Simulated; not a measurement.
# The Coulomb parameter U of the 5f shell of Fm³⁺

Aim: U as the second difference [E(n + 0.25) + E(n − 0.25) − 2E(n)]/0.25², with all orbitals relaxed. Bare: the atom's charge changes with n. Screened: the 7s shell takes up the change. The start is a model configuration, not necessarily the ground state.

Method: Dirac Kohn-Sham, PBE, spin-unpolarised, spherical densities, finite nucleus; open shells are shared between the two j in proportion to 2j + 1. Code: a radial shooting solver on a logarithmic mesh, Libxc functionals.

**1. Starting point**

| Quantity | Value |
| --- | --- |
| element | fermium (Z = 100) |
| charge | +3 |
| electrons | 97 |
| configuration | [Rn] 5f10 7s1 |
| nuclear rms radius | 5.8852 fm |

The outer shells:

Fm³⁺
```
[Rn] core
5f [↑↓][↑↓][↑↓][↑ ][↑ ][↑ ][↑ ]
7s [↑ ]
```

In the logs a row gives level, spin channel, occupation and eigenvalue; Etot, Ekin, Encl (electron-nucleus), Eh (Hartree) and Exc are energies, all in hartree; err is the last residual, it the number of iterations.

**2. Start: [Rn] 5f10 7s1**

The run's settings:

```text
Z 100
configuration [Rn] 5f10 7s1
relativity Dirac
functional pbe,pbe
spin unpolarised
j_filling average
nucleus finite rms 5.8852 fm
c 137.035999084
```

Output:

```text
1s1/2   1   2.0000       -5224.84455412
2s1/2   1   2.0000       -1009.30506629
2p1/2   1   2.0000        -977.69817689
2p3/2   1   4.0000        -762.86124275
3s1/2   1   2.0000        -262.40124062
3p1/2   1   2.0000        -247.58943572
3p3/2   1   4.0000        -197.01784657
3d3/2   1   4.0000        -173.66329751
3d5/2   1   6.0000        -163.94592432
4s1/2   1   2.0000         -70.97939581
4p1/2   1   2.0000         -64.05764928
4p3/2   1   4.0000         -50.32850290
4d3/2   1   4.0000         -39.38781357
4d5/2   1   6.0000         -36.95000751
4f5/2   1   6.0000         -22.53515947
4f7/2   1   8.0000         -21.85796312
5s1/2   1   2.0000         -17.36916639
5p1/2   1   2.0000         -14.50141185
5p3/2   1   4.0000         -10.93915123
5d3/2   1   4.0000          -6.72963071
5d5/2   1   6.0000          -6.19947219
5f5/2   1   4.2857          -1.56560038
5f7/2   1   5.7143          -1.48498131
6s1/2   1   2.0000          -3.48325328
6p1/2   1   2.0000          -2.59654065
6p3/2   1   4.0000          -1.98732132
7s1/2   1   1.0000          -0.97564356
Etot -34879.00485595449
Ekin 44890.200756385646
Encl -91931.54577661278
Eh 12721.761204277762
Exc -559.4210400051136
err 7.038636683657028e-09
it 15
```

Highest occupied level: 7s1/2 at -26.549 eV.

Sizes of the orbitals, from the radial functions (bohr):

```tsv
level	occupation	energy (eV)	<r>	outermost maximum (interpolated)	90 % within	nodes
5d3/2	4	-183.12	0.7251	0.665	1.05	2
5d5/2	6	-168.70	0.7523	0.688	1.09	2
6s1/2	2	-94.784	1.228	1.13	1.74	5
6p1/2	2	-70.655	1.349	1.22	1.93	4
6p3/2	4	-54.078	1.582	1.42	2.27	4
5f5/2	4.28571	-42.602	1.017	0.807	1.59	1
5f7/2	5.71429	-40.408	1.044	0.823	1.64	1
7s1/2	1	-26.549	2.851	2.62	4.03	6
```

Radial density 4πr²ρ:

```tsv
r (bohr)	4πr²ρ (e/bohr)
0.000503	15.38
0.000800	27.88
0.00127	48.35
0.00204	79.49
0.00324	118.2
0.00516	152.9
0.00820	162.9
0.0132	145.5
0.0209	151.6
0.0333	194.6
0.0529	173.1
0.0848	180.0
0.135	167.4
0.215	136.0
0.341	104.7
0.547	51.78
0.870	32.89
1.38	13.19
2.20	2.602
3.53	0.3408
```

**3. Bare +0.25: [Rn] 5f10.25 7s1**

Changes since step 2:

```diff
@@ -1,3 +1,3 @@
 Z 100
-configuration [Rn] 5f10 7s1
+configuration [Rn] 5f10.25 7s1
 relativity Dirac
```

Output:

```text
1s1/2   1   2.0000       -5224.68329791
2s1/2   1   2.0000       -1009.14051751
2p1/2   1   2.0000        -977.53439295
2p3/2   1   4.0000        -762.69658935
3s1/2   1   2.0000        -262.23350632
3p1/2   1   2.0000        -247.42189706
3p3/2   1   4.0000        -196.85007366
3d3/2   1   4.0000        -173.49569919
3d5/2   1   6.0000        -163.77820509
4s1/2   1   2.0000         -70.81249648
4p1/2   1   2.0000         -63.89074956
4p3/2   1   4.0000         -50.16184987
4d3/2   1   4.0000         -39.22109743
4d5/2   1   6.0000         -36.78334403
4f5/2   1   6.0000         -22.36807154
4f7/2   1   8.0000         -21.69091408
5s1/2   1   2.0000         -17.20413279
5p1/2   1   2.0000         -14.33671575
5p3/2   1   4.0000         -10.77611102
5d3/2   1   4.0000          -6.56836083
5d5/2   1   6.0000          -6.03900054
5f5/2   1   4.3929          -1.41514558
5f7/2   1   5.8571          -1.33560584
6s1/2   1   2.0000          -3.34127969
6p1/2   1   2.0000          -2.45984086
6p3/2   1   4.0000          -1.86055421
7s1/2   1   1.0000          -0.88977004
Etot -34879.36594118205
Ekin 44890.34772738489
Encl -91947.50776128359
Eh 12737.404952875988
Exc -559.6108601593393
err 6.126744664287848e-09
it 15
```

Energy against step 2 (start: [Rn] 5f10 7s1): -9.826 eV. The top filled level is 7s1/2, -24.212 eV.

**4. Bare -0.25: [Rn] 5f9.75 7s1**

Changes since step 3:

```diff
@@ -1,3 +1,3 @@
 Z 100
-configuration [Rn] 5f10.25 7s1
+configuration [Rn] 5f9.75 7s1
 relativity Dirac
```

Output:

```text
1s1/2   1   2.0000       -5225.00972519
2s1/2   1   2.0000       -1009.47364112
2p1/2   1   2.0000        -977.86595893
2p3/2   1   4.0000        -763.02992582
3s1/2   1   2.0000        -262.57311544
3p1/2   1   2.0000        -247.76110992
3p3/2   1   4.0000        -197.18975583
3d3/2   1   4.0000        -173.83503190
3d5/2   1   6.0000        -164.11778271
4s1/2   1   2.0000         -71.15031638
4p1/2   1   2.0000         -64.22857192
4p3/2   1   4.0000         -50.49914627
4d3/2   1   4.0000         -39.55852568
4d5/2   1   6.0000         -37.12065834
4f5/2   1   6.0000         -22.70626458
4f7/2   1   8.0000         -22.02902455
5s1/2   1   2.0000         -17.53795443
5p1/2   1   2.0000         -14.66983567
5p3/2   1   4.0000         -11.10578893
5d3/2   1   4.0000          -6.89438689
5d5/2   1   6.0000          -6.36338026
5f5/2   1   4.1786          -1.71925376
5f7/2   1   5.5714          -1.63755190
6s1/2   1   2.0000          -3.62777039
6p1/2   1   2.0000          -2.73567093
6p3/2   1   4.0000          -2.11632637
7s1/2   1   1.0000          -1.06345179
Etot -34878.605908786776
Ekin 44890.02266080002
Encl -91915.19722651447
Eh 12705.794084089706
Exc -559.2254271620329
err 7.89889671492265e-09
it 15
```

Energy against step 2 (start: [Rn] 5f10 7s1): +10.856 eV. The top filled level is 7s1/2, -28.938 eV.

**5. Screened +0.25: [Rn] 5f10.25 7s0.75**

Changes since step 4:

```diff
@@ -1,3 +1,3 @@
 Z 100
-configuration [Rn] 5f9.75 7s1
+configuration [Rn] 5f10.25 7s0.75
 relativity Dirac
```

Output:

```text
1s1/2   1   2.0000       -5224.77073648
2s1/2   1   2.0000       -1009.22732114
2p1/2   1   2.0000        -977.62128941
2p3/2   1   4.0000        -762.78335796
3s1/2   1   2.0000        -262.31990203
3p1/2   1   2.0000        -247.50831889
3p3/2   1   4.0000        -196.93645170
3d3/2   1   4.0000        -173.58210357
3d5/2   1   6.0000        -163.86459298
4s1/2   1   2.0000         -70.89884513
4p1/2   1   2.0000         -63.97709994
4p3/2   1   4.0000         -50.24818204
4d3/2   1   4.0000         -39.30742659
4d5/2   1   6.0000         -36.86966609
4f5/2   1   6.0000         -22.45436867
4f7/2   1   8.0000         -21.77720958
5s1/2   1   2.0000         -17.29031367
5p1/2   1   2.0000         -14.42289472
5p3/2   1   4.0000         -10.86227981
5d3/2   1   4.0000          -6.65450756
5d5/2   1   6.0000          -6.12513963
5f5/2   1   4.3929          -1.50084091
5f7/2   1   5.8571          -1.42121557
6s1/2   1   2.0000          -3.42695108
6p1/2   1   2.0000          -2.54500775
6p3/2   1   4.0000          -1.94426248
7s1/2   1   0.7500          -0.95750150
Etot -34879.13505692841
Ekin 44890.02368937977
Encl -91938.6428457455
Eh 12729.036358266596
Exc -559.5522588292738
err 1.1600522235691337e-08
it 15
```

Energy against step 2 (start: [Rn] 5f10 7s1): -3.543 eV. 7s1/2 is the highest filled level (-26.055 eV).

**6. Screened -0.25: [Rn] 5f9.75 7s1.25**

Changes since step 5:

```diff
@@ -1,3 +1,3 @@
 Z 100
-configuration [Rn] 5f10.25 7s0.75
+configuration [Rn] 5f9.75 7s1.25
 relativity Dirac
```

Output:

```text
1s1/2   1   2.0000       -5224.91961603
2s1/2   1   2.0000       -1009.38419078
2p1/2   1   2.0000        -977.77641375
2p3/2   1   4.0000        -762.94051195
3s1/2   1   2.0000        -262.48408056
3p1/2   1   2.0000        -247.67204790
3p3/2   1   4.0000        -197.10074067
3d3/2   1   4.0000        -173.74598865
3d5/2   1   6.0000        -164.02875655
4s1/2   1   2.0000         -71.06135633
4p1/2   1   2.0000         -64.13960962
4p3/2   1   4.0000         -50.41021005
4d3/2   1   4.0000         -39.46959152
4d5/2   1   6.0000         -37.03173351
4f5/2   1   6.0000         -22.61736047
4f7/2   1   8.0000         -21.94012313
5s1/2   1   2.0000         -17.44922725
5p1/2   1   2.0000         -14.58111616
5p3/2   1   4.0000         -11.01710800
5d3/2   1   4.0000          -6.80575538
5d5/2   1   6.0000          -6.27476852
5f5/2   1   4.1786          -1.63117253
5f7/2   1   5.5714          -1.54955698
6s1/2   1   2.0000          -3.53987426
6p1/2   1   2.0000          -2.64832211
6p3/2   1   4.0000          -2.03049901
7s1/2   1   1.2500          -0.99384696
Etot -34878.86305011461
Ekin 44890.37688770867
Encl -91924.335173014
Eh 12714.383646407041
Exc -559.2884112163201
err 6.379354885095438e-09
it 15
```

Energy against step 2 (start: [Rn] 5f10 7s1): +3.859 eV. Highest occupied level: 7s1/2 at -27.044 eV.

**7. Results**

```tsv
quantity	value (eV)
U, bare	16.484
U, screened by 7s	5.053
```

**Reading.** Letting 7s compensate leaves 31 % of the bare value; this second difference measures U(5f,5f) + U(7s,7s) − 2U(5f,7s). A solid screens further than the bare atom, so the bare value is an upper guide for the U of a crystal.

Time and hardware: 5 timed runs behind this took 0.26 to 0.28 s of wall time each (median 0.26 s), on one thread (processor not recorded).
